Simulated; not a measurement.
# CH6OSSi2: vertical energies of changing the electron count, by script

What does it cost to change the electron count of CH6OSSi2? The task is vertical energies of changing the electron count, for CH6OSSi2.

Computed with the Python package of the program. Level of theory: MP2/def2-SVPD.

### Step 1. The structure

Bond lengths: O1–C2 1.181 Å, C2–Si3 1.856 Å, C2–S4 1.771 Å, S4–Si5 2.187 Å, Si3–H6 1.528 Å, Si3–H7 1.489 Å, Si3–H8 1.478 Å, Si5–H9 1.473 Å, Si5–H10 1.451 Å, Si5–H11 1.516 Å. Angles (14 of 16 angles, heavy atoms first): O1–C2–Si3 115.3°, O1–C2–S4 128.7°, Si3–C2–S4 116.0°, C2–S4–Si5 101.0°, C2–Si3–H6 111.4°, C2–Si3–H7 114.0°, C2–Si3–H8 115.1°, S4–Si5–H9 111.7°, S4–Si5–H10 107.8°, S4–Si5–H11 108.8°, H6–Si3–H7 104.8°, H6–Si3–H8 103.6°, H7–Si3–H8 107.0°, H9–Si5–H10 111.0°.

The script holds or builds the structure itself.

### Step 2. The code

ip_ch6ossi2.py

```python
"""Vertical ionisation energy and electron affinity of CH6OSSi2."""

import logging
import sys

import dft as az
from ase import Atoms

logging.basicConfig(stream=sys.stdout, format="%(levelname)s %(message)s")
logger = logging.getLogger("dft_job")
logger.setLevel(logging.INFO)


def total_energy(molecule, charge=0, unpaired=0):
    calc = (
        molecule.calculation()
        .basis(gaussian="def2-SVPD")
        .correlation("MP2")
    )
    if charge:
        calc = calc.charge(charge)
    if unpaired:
        calc = calc.spin("collinear", total=unpaired)
    report = calc.run(threads=1).report
    if report["published_state_doubts"]:
        print("  doubts:", report["published_state_doubts"])
    return report["free_energy_ev"]

atoms = Atoms(["O", "C", "Si", "S", "Si", "H", "H", "H", "H", "H", "H"], positions=[
    (-0.8211, -0.088, 1.2055),
    (0.1005, -0.3249, 0.5068),
    (1.3646, -1.4797, 1.2235),
    (0.4498, 0.2973, -1.1145),
    (-1.3267, 1.517, -1.486),
    (2.7377, -0.8164, 1.3145),
    (1.5894, -2.7101, 0.4157),
    (1.0983, -1.9166, 2.6105),
    (-2.5627, 0.7238, -1.3781),
    (-1.1965, 2.0998, -2.8081),
    (-1.3679, 2.6406, -0.4693),
])
mol = az.Crystal.molecule_from_ase(atoms)

# delta-SCF style differences, no relaxation
parent = total_energy(mol, 0, 0)
cation = total_energy(mol, 1, 1)
logger.info(f"E(N)   = {parent:.5f} eV")
logger.info(f"E(N-1) = {cation:.5f} eV  (1 unpaired)")
logger.info(f"vertical ionisation energy {cation - parent:.3f} eV")
anion = total_energy(mol, -1, 1)
logger.info(f"E(N+1) = {anion:.5f} eV  (1 unpaired)")
logger.info(f"vertical electron affinity {parent - anion:.3f} eV" + ("" if anion < parent else " (unbound in this basis)"))
logger.info(f"fundamental gap IP - EA = {cation + anion - 2 * parent:.3f} eV")
```

### Step 3. The input behind the calls

The engine receives this input (first run):

```yaml
crystal:
  periodic: [false, false, false]
  atoms:
    - { symbol: O, position_ang: [-0.8211, -0.088, 1.2055] }
    - { symbol: C, position_ang: [0.1005, -0.3249, 0.5068] }
    - { symbol: Si, position_ang: [1.3646, -1.4797, 1.2235] }
    - { symbol: S, position_ang: [0.4498, 0.2973, -1.1145] }
    - { symbol: Si, position_ang: [-1.3267, 1.517, -1.486] }
    - { symbol: H, position_ang: [2.7377, -0.8164, 1.3145] }
    - { symbol: H, position_ang: [1.5894, -2.7101, 0.4157] }
    - { symbol: H, position_ang: [1.0983, -1.9166, 2.6105] }
    - { symbol: H, position_ang: [-2.5627, 0.7238, -1.3781] }
    - { symbol: H, position_ang: [-1.1965, 2.0998, -2.8081] }
    - { symbol: H, position_ang: [-1.3679, 2.6406, -0.4693] }
basis:
  gaussian:
    orbitals: def2-SVPD
correlation:
  method: mp2
```

### Step 4. The run

Started as:

```sh
$ python ip_ch6ossi2.py
```

What it wrote:

```text
INFO E(N)   = -29712.28346 eV
INFO E(N-1) = -29702.34088 eV  (1 unpaired)
INFO vertical ionisation energy 9.943 eV
INFO E(N+1) = -29711.82342 eV  (1 unpaired)
INFO vertical electron affinity -0.460 eV (unbound in this basis)
INFO fundamental gap IP - EA = 10.403 eV
```

Wall time 92 s (1 thread of Arm Neoverse V2, shared host); peak memory 0.63 GiB.

### Step 5. What changed from run to run

The engine's inputs for the other runs:

Run 2, against run 1:

```diff
@@ -17,0 +18,4 @@
+magnetization:
+  spin_polarized: true
+  initial_magnetization: 1.0
+total_charge: 1.0
```

Run 3, against run 1:

```diff
@@ -17,0 +18,4 @@
+magnetization:
+  spin_polarized: true
+  initial_magnetization: 1.0
+total_charge: -1.0
```

### Step 6. The runs side by side

One row for each of the 3 runs:

```
run               system  unpaired or total moment  energy (eV)  <S²>  iterations in all  CPU time (s)
  1             CH6OSSi2                   not set  -29712.2835  0.00                 16           5.8
  2  CH6OSSi2, charge +1                         1  -29702.3409  0.78                 62            39
  3  CH6OSSi2, charge -1                         1  -29711.8234  0.77                 75            47
```

Totals carry meaning only in balanced differences at one level of theory.

### Step 7. Outcome

| quantity | value |
| --- | --- |
| vertical ionisation energy | 9.943 eV |
| vertical electron affinity | -0.460 eV |
| runs compared | 3 |

What this shows: The ionisation energy is a difference of two total energies at the neutral geometry. The added electron isn't bound in this basis, so the negative affinity reflects the basis as much as the molecule. At this unrelaxed geometry removing an electron costs 9.94 eV and an added one is unbound in this basis (by 0.46 eV). What to keep in mind:
- The geometry is a force-field or estimated start, not a minimum of this method, and the basis set is short of its limit. All parts are taken at fixed geometry, without zero-point energy. At an unrelaxed start these energies can be a whole eV from those at the minimum, and a small affinity can change sign.
- A negative electron affinity means that the anion is unbound here; its size hangs on the basis and tends to about zero as the basis grows, and so does its part in any gap built on it.
